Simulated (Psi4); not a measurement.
**SnH3 (SMILES [SnH3]): UCCSD/def2-SVPD (core potential, sweep point 2)**

Aim: the vertical ionisation energy of SnH3 at UCCSD/def2-SVPD (core potential, sweep point 2), from 2 runs. 

The calculation is run with Psi4 1.11.

## 1. The structure to begin with

SnH3: 4 atoms, total charge 0, spin state doublet. SMILES: `[SnH3]`. Geometry: relaxed at PBE0-D4/def2-TZVP.

Bond lengths: Sn1–H2 1.715 Å, Sn1–H3 1.715 Å, Sn1–H4 1.715 Å. Angles: H2–Sn1–H3 109.6°, H2–Sn1–H4 109.6°, H3–Sn1–H4 109.6°.

## 2. A single-point energy at UCCSD/def2-SVPD (core potential, sweep point 2)

input.inp reads:

```
memory 1.6 GB

molecule {
  0 2
  Sn     0.280200    -0.211600    -0.271700
  H      1.055200     0.011000     1.241700
  H     -1.125000    -1.172200    -0.064000
  H     -0.154900     1.312500    -0.926300
  symmetry c1
}

set {
  basis           def2-SVPD
  reference       uhf
  puream          true
  scf_type        pk
  num_frozen_docc 4
  maxiter         150
}

energy_value, wavefunction = energy("ccsd", return_wfn=True)
```

Started as:

```bash
$ psi4 input.inp input.out -n 1
```

input.out:

```text
[...]
    !!!  WARNING: ECP capability is in beta. Please check occupations closely.  !!!
[...]
  Running in c1 symmetry.
[...]
  Nuclear repulsion =   20.933398960836097
[...]
  Multiplicity = 2
[...]
  Nalpha       = 13
  Nbeta        = 12
[...]
    Number of basis functions: 56
[...]
   @UHF iter   1:  -214.99507467274918   -1.43136e+00   4.97251e-03 ADIIS/DIIS
[...]
   @UHF iter  12:  -215.03923945575471   -1.42109e-12   4.92932e-09 DIIS
[...]
   @S^2 Observed:                7.538038139E-01
[...]
    Orbital Energies [Eh]
    ---------------------
    Alpha Occupied:
       1A     -5.867863     2A     -4.059781     3A     -4.053406
       4A     -4.053405     5A     -1.323508     6A     -1.323508
       7A     -1.322606     8A     -1.317339     9A     -1.317339
      10A     -0.676368    11A     -0.451635    12A     -0.451630
      13A     -0.315699
    Alpha Virtual:
      14A      0.063926    15A      0.103970    16A      0.103971
      17A      0.122752    18A      0.139881    19A      0.139882
      20A      0.199927    21A      0.199929    22A      0.221784
      23A      0.245131    24A      0.274761    25A      0.274764
[...]
  @UHF Final Energy:  -215.03923945575471
   => Energetics <=
    Nuclear Repulsion Energy =             20.9333989608360973
    One-Electron Energy =                -419.3004177074125209
    Two-Electron Energy =                 183.3277792908217236
    Total Energy =                       -215.0392394557547107
  UHF NO Occupations:
  HONO-2 :   11  A 1.9997964
  HONO-1 :   12  A 1.9986454
[...]
 Multipole Moments:
 ------------------------------------------------------------------------------------
     Multipole            Electronic (a.u.)      Nuclear  (a.u.)        Total (a.u.)
 ------------------------------------------------------------------------------------
 L = 1.  Multiply by 2.5417464519 to convert [e a0] to [Debye]
 Dipole X            :          1.6901161           -1.6005023            0.0896137
 Dipole Y            :         -1.2472013            1.1810334           -0.0661679
 Dipole Z            :         -1.6920190            1.6023052           -0.0897138
 Magnitude           :                                                    0.1430293
[...]
      * MP2 total energy                      = -215.155616309470844
[...]
      * CCSD total energy                     = -215.181878564601163
[...]
```

Wall time 9.3 s (1 thread of Intel Xeon Platinum 8488C (Sapphire Rapids), shared host); peak memory 0.27 GiB.

## 3. The singlet cation at the same level

h3sn.dat reads:

```
memory 1.6 GB

molecule {
  1 1
  Sn     0.280200    -0.211600    -0.271700
  H      1.055200     0.011000     1.241700
  H     -1.125000    -1.172200    -0.064000
  H     -0.154900     1.312500    -0.926300
  symmetry c1
}

set {
  basis def2-SVPD
  puream true
  scf_type pk
  num_frozen_docc 4
}

e, wfn = energy('ccsd', return_wfn=True)
```

Started as:

```bash
$ psi4 h3sn.dat h3sn.out -n 1
```

h3sn.out:

```text
[...]
    !!!  WARNING: ECP capability is in beta. Please check occupations closely.  !!!
[...]
  Running in c1 symmetry.
[...]
  Nuclear repulsion =   20.933398960836097
[...]
  Multiplicity = 1
[...]
  Nalpha       = 12
  Nbeta        = 12
[...]
    Number of basis functions: 56
[...]
   @RHF iter   1:  -214.72558645619597   -1.16188e+00   3.51729e-03 ADIIS/DIIS
[...]
   @RHF iter   9:  -214.74499133304721   -3.23723e-11   5.35731e-09 DIIS
[...]
    Orbital Energies [Eh]
    ---------------------
    Doubly Occupied:
       1A     -6.155217     2A     -4.351155     3A     -4.338933
       4A     -4.338933     5A     -1.615549     6A     -1.612017
       7A     -1.612017     8A     -1.598775     9A     -1.598775
      10A     -0.900085    11A     -0.681969    12A     -0.681964
[...]
  @RHF Final Energy:  -214.74499133304721
   => Energetics <=
    Nuclear Repulsion Energy =             20.9333989608360973
    One-Electron Energy =                -412.3860025403861869
    Two-Electron Energy =                 176.7076122465028902
    Total Energy =                       -214.7449913330472100
[...]
 Multipole Moments:
 ------------------------------------------------------------------------------------
     Multipole            Electronic (a.u.)      Nuclear  (a.u.)        Total (a.u.)
 ------------------------------------------------------------------------------------
 L = 1.  Multiply by 2.5417464519 to convert [e a0] to [Debye]
 Dipole X            :          1.9291552           -1.6005023            0.3286529
 Dipole Y            :         -1.4235446            1.1810334           -0.2425112
 Dipole Z            :         -1.9313317            1.6023052           -0.3290265
 Magnitude           :                                                    0.5244834
[...]
      * MP2 total energy                      = -214.853153383835149
[...]
      * CCSD total energy                     = -214.879700981582971
[...]
```

Run time: 5.7 s. Hardware: 1 thread of Intel Xeon Platinum 8488C (Sapphire Rapids), shared host; peak memory 0.26 GiB.

## 4. What came out

Level: UCCSD/def2-SVPD (core potential, sweep point 2), 4 core orbitals frozen.

| quantity | value |
| --- | --- |
| doublet SnH3: total energy | -215.18188 Eh |
| doublet SnH3: HOMO energy (Hartree–Fock orbitals) (highest over α and β) | -8.59 eV |
| doublet SnH3: LUMO energy (Hartree–Fock orbitals) (lowest over α and β) | 0.46 eV |
| doublet SnH3: correlation energy (4 core orbitals frozen) | -142.6 mEh |
| doublet SnH3: ⟨S²⟩ of the reference determinant | 0.754 |
| doublet SnH3: T1 diagnostic | 0.014 |
| singlet cation: total energy | -214.87970 Eh |
| singlet cation: HOMO energy (Hartree–Fock orbitals) | -18.56 eV |
| singlet cation: LUMO energy (Hartree–Fock orbitals) | -7.43 eV |
| singlet cation: HOMO–LUMO gap (Hartree–Fock orbitals) | 11.12 eV |
| singlet cation: correlation energy (4 core orbitals frozen) | -134.7 mEh |
| singlet cation: T1 diagnostic | 0.009 |
| vertical ionisation energy (to the singlet cation) | 8.223 eV |

**Reading.** The vertical ionisation energy comes to 8.22 eV (190 kcal/mol). 
